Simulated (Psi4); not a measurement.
# C2H3BrO (acetyl bromide): BLYP/6-31G(d) (spherical functions)

Aim: the vertical ionisation energy of C2H3BrO (acetyl bromide) at BLYP/6-31G* (spherical functions), from 2 runs. 

The calculation is run with Psi4 1.11.

**1. Starting point**

C2H3BrO has 7 atoms, charge 0, and is taken as a singlet. As SMILES, `CC(=O)Br`. Geometry: relaxed at PBE0-D4/def2-TZVP.

Bond lengths: C1–C2 1.490 Å, C2–O3 1.176 Å, C2–Br4 1.977 Å, C1–H5 1.089 Å, C1–H6 1.091 Å, C1–H7 1.091 Å. Angles: C1–C2–O3 128.3°, C1–C2–Br4 111.6°, O3–C2–Br4 120.1°, C2–C1–H5 109.4°, C2–C1–H6 109.3°, C2–C1–H7 109.3°, H5–C1–H6 110.7°, H5–C1–H7 110.7°, H6–C1–H7 107.4°.

**2. Energy and forces at BLYP/6-31G(d) (spherical functions)**

c2h3bro.xyz reads:

```xyz
7
C2H3BrO
C      0.317220     0.588950     0.223620
C     -0.346220    -0.731400     0.032370
O     -0.609500    -1.539260     0.844740
Br    -0.791980    -1.052340    -1.866800
H      0.547050     0.728270     1.279450
H     -0.343270     1.379670    -0.135480
H      1.226720     0.626100    -0.377900
```

job.py reads:

```python
import psi4

psi4.set_memory('2200 MB')
psi4.set_num_threads(1)
psi4.set_output_file('psi4.out', False)

with open('c2h3bro.xyz') as f:
    atoms = ''.join(f.readlines()[2:])
m = psi4.geometry('0 1\n' + atoms + 'symmetry c1\nno_reorient\nno_com')

options = {'basis': '6-31G*', 'puream': True, 'e_convergence': 1e-09, 'd_convergence': 1e-08, 'scf_type': 'pk', 'dft_radial_points': 99, 'dft_spherical_points': 590}
psi4.set_options(options)

result, w = psi4.gradient("blyp", molecule=m, return_wfn=True)
psi4.oeprop(w, "LOWDIN_CHARGES", "QUADRUPOLE", "WIBERG_LOWDIN_INDICES")
print('gradient / Eh bohr^-1')
print(result.np.round(6))
print(f'energy = {w.energy():.10f} Eh')
```

Started as:

```
python job.py
```

psi4.out:

```text
[...]
  Running in c1 symmetry.
[...]
  Nuclear repulsion =  229.004579558639108
[...]
  Multiplicity = 1
[...]
  Nalpha       = 29
  Nbeta        = 29
[...]
    Number of basis functions: 80
[...]
   @RKS iter   1: -2726.51051747773090   -1.20125e+00   2.11898e-02 DIIS/ADIIS
[...]
   @RKS iter  13: -2727.06914556067522    4.54747e-13   4.22023e-09 DIIS
[...]
  @RKS Final Energy: -2727.06914556067522
   => Energetics <=
    Nuclear Repulsion Energy =            229.0045795586391080
    One-Electron Energy =               -4244.8258210857047743
    Two-Electron Energy =                1400.5725505008817890
    DFT Exchange-Correlation Energy =    -111.8204545344914465
    Empirical Dispersion Energy =           0.0000000000000000
    VV10 Nonlocal Energy =                  0.0000000000000000
    Total Energy =                      -2727.0691455606752243
[...]
  -Total Gradient:
     Atom            X                  Y                   Z
    ------   -----------------  -----------------  -----------------
       1       -0.002764338451    -0.005572466902    -0.000608863763
       2       -0.007525179740    -0.020288617346     0.014486826872
       3        0.010038568149     0.031524688886    -0.033229261864
       4        0.005028407754     0.003664611332     0.021274017901
       5       -0.001828889439    -0.001678884981    -0.006631185481
       6        0.003276141625    -0.006110889998     0.001621853324
       7       -0.006228827866    -0.001547590681     0.003088451218
[...]
 Multipole Moments:
 ------------------------------------------------------------------------------------
     Multipole            Electronic (a.u.)      Nuclear  (a.u.)        Total (a.u.)
 ------------------------------------------------------------------------------------
 L = 1.  Multiply by 2.5417464519 to convert [e a0] to [Debye]
 Dipole X            :         59.7092157          -59.2217491            0.4874666
 Dipole Y            :         90.2492607          -89.3210045            0.9282563
 Dipole Z            :        106.6220722         -106.3501392            0.2719330
 Magnitude           :                                                    1.0831579
 L = 2.  Multiply by 1.3450342976 to convert [e a0^2] to [Debye ang]
 Quadrupole XX       :       -127.2762963          100.5968036          -26.6794926
 Quadrupole XY       :       -144.0648974          142.8737409           -1.1911565
[...]
```

The script printed:

```text
gradient / Eh bohr^-1
[[-0.002764 -0.005572 -0.000609]
 [-0.007525 -0.020289  0.014487]
 [ 0.010039  0.031525 -0.033229]
 [ 0.005028  0.003665  0.021274]
 [-0.001829 -0.001679 -0.006631]
 [ 0.003276 -0.006111  0.001622]
 [-0.006229 -0.001548  0.003088]]
energy = -2727.0691455607 Eh
```

Run time: 20 s. Hardware: 1 thread of AMD EPYC 7R43 (Zen 3), shared host; peak memory 0.99 GiB.

**3. The doublet cation: a single-point energy at UBLYP/6-31G(d) (spherical functions)**

input.json reads:

```json
{
 "schema_name": "qcschema_input",
 "schema_version": 1,
 "molecule": {
  "schema_name": "qcschema_molecule",
  "schema_version": 2,
  "symbols": ["C", "C", "O", "Br", "H", "H", "H"],
  "geometry": [0.59945892, 1.1129542, 0.42258056, -0.65426098, -1.38214569, 0.06117043, -1.15178807, -2.90877983, 1.59632725, -1.4966253, -1.98863439, -3.52774073, 1.03377468, 1.37623084, 2.41781009, -0.64868629, 2.60719844, -0.2560201, 2.31816483, 1.18315753, -0.7141275],
  "molecular_charge": 1,
  "molecular_multiplicity": 2,
  "fix_symmetry": "c1",
  "fix_com": true,
  "fix_orientation": true
 },
 "driver": "energy",
 "model": {
  "method": "blyp",
  "basis": "6-31G*"
 },
 "keywords": {
  "reference": "uks",
  "puream": true,
  "e_convergence": 1e-09,
  "d_convergence": 1e-08,
  "scf_type": "pk",
  "dft_radial_points": 99,
  "dft_spherical_points": 590,
  "maxiter": 100
 }
}
```

Started as:

```
psi4 --qcschema input.json -n 1 --memory 2200MB
```

stdout:

```text
[...]
  Running in c1 symmetry.
[...]
  Nuclear repulsion =  229.004579660517550
[...]
  Multiplicity = 2
[...]
  Nalpha       = 29
  Nbeta        = 28
[...]
    Number of basis functions: 80
[...]
   @UKS iter   1: -2726.17585567570131   -8.66584e-01   2.03194e-02 DIIS/ADIIS
[...]
   @UKS iter  19: -2726.70030254432277   -1.81899e-12   4.40452e-09 DIIS
[...]
   @S^2 Observed:                7.541673085E-01
[...]
    Orbital Energies [Eh]
    ---------------------
    Alpha Occupied:
       1A   -481.387487     2A    -62.130210     3A    -56.060691
       4A    -56.056051     5A    -56.054453     6A    -19.151009
       7A    -10.327034     8A    -10.167723     9A     -8.704838
      10A     -6.589232    11A     -6.575462    12A     -6.570375
      13A     -2.775156    14A     -2.772725    15A     -2.768762
      16A     -2.758505    17A     -2.758241    18A     -1.300458
      19A     -1.007498    20A     -0.921038    21A     -0.750591
      22A     -0.700482    23A     -0.673268    24A     -0.672477
      25A     -0.593834    26A     -0.588724    27A     -0.539156
      28A     -0.525828    29A     -0.520271
    Alpha Virtual:
[...]
  @UKS Final Energy: -2726.70030254432277
   => Energetics <=
    Nuclear Repulsion Energy =            229.0045796605175497
    One-Electron Energy =               -4228.6882869404234953
    Two-Electron Energy =                1384.4481114933710160
    DFT Exchange-Correlation Energy =    -111.4647067577880648
    Empirical Dispersion Energy =           0.0000000000000000
    VV10 Nonlocal Energy =                  0.0000000000000000
    Total Energy =                      -2726.7003025443227671
  UHF NO Occupations:
  HONO-2 :   27  A 1.9997101
  HONO-1 :   28  A 1.9985007
[...]
 Multipole Moments:
 ------------------------------------------------------------------------------------
     Multipole            Electronic (a.u.)      Nuclear  (a.u.)        Total (a.u.)
 ------------------------------------------------------------------------------------
 L = 1.  Multiply by 2.5417464519 to convert [e a0] to [Debye]
 Dipole X            :         58.7516230          -59.2217492           -0.4701262
 Dipole Y            :         88.7493044          -89.3210044           -0.5717000
 Dipole Z            :        105.0766708         -106.3501391           -1.2734683
 Magnitude           :                                                    1.4729498
[...]
```

The result, in JSON:

```text
{
 "driver": "energy",
 "model": {
  "method": "blyp",
  "basis": "6-31G*"
 },
 "success": true,
 "return_result": -2726.7003025443228,
 "properties": {
  "calcinfo_nbasis": 80,
  "calcinfo_nmo": 80,
  "calcinfo_nalpha": 29,
  "calcinfo_nbeta": 28,
  "calcinfo_natom": 7,
  "nuclear_repulsion_energy": 229.00457966051755,
  "return_energy": -2726.7003025443228,
  "scf_one_electron_energy": -4228.6882869404235,
  "scf_two_electron_energy": 1384.448111493371,
  "scf_xc_energy": -111.46470675778806,
  "scf_dipole_moment": [-0.4701261509494685, -0.5716999939594842, -1.2734683072627178],
  "scf_total_energy": -2726.7003025443228,
  "scf_iterations": 19
 }
}
```

Run time: 30 s. Hardware: 1 thread of AMD EPYC 7R43 (Zen 3), shared host; peak memory 1 GiB.

**4. What came out**

Level: BLYP/6-31G* (spherical functions).

| quantity | value |
| --- | --- |
| singlet C2H3BrO: total energy | -2727.06915 Eh |
| singlet C2H3BrO: dipole moment | 2.75 D |
| singlet C2H3BrO: HOMO energy | -6.47 eV |
| singlet C2H3BrO: LUMO energy | -1.82 eV |
| singlet C2H3BrO: HOMO–LUMO gap | 4.65 eV |
| singlet C2H3BrO: largest force on an atom | 2.411 eV/Å |
| doublet cation: total energy | -2726.70030 Eh |
| doublet cation: HOMO energy (highest over α and β) | -13.87 eV |
| doublet cation: LUMO energy (lowest over α and β) | -13.59 eV |
| doublet cation: ⟨S²⟩ | 0.754 |
| vertical ionisation energy (to the doublet cation) | 10.037 eV |

In words: Removing an electron at fixed nuclei costs 10.04 eV (231 kcal/mol). The largest force (singlet C2H3BrO) is 2.41 eV/Å: the shape isn't a stationary point for this species at this level. The negative HOMO energy of the first species, 6.47 eV, lies 3.57 eV below that difference.
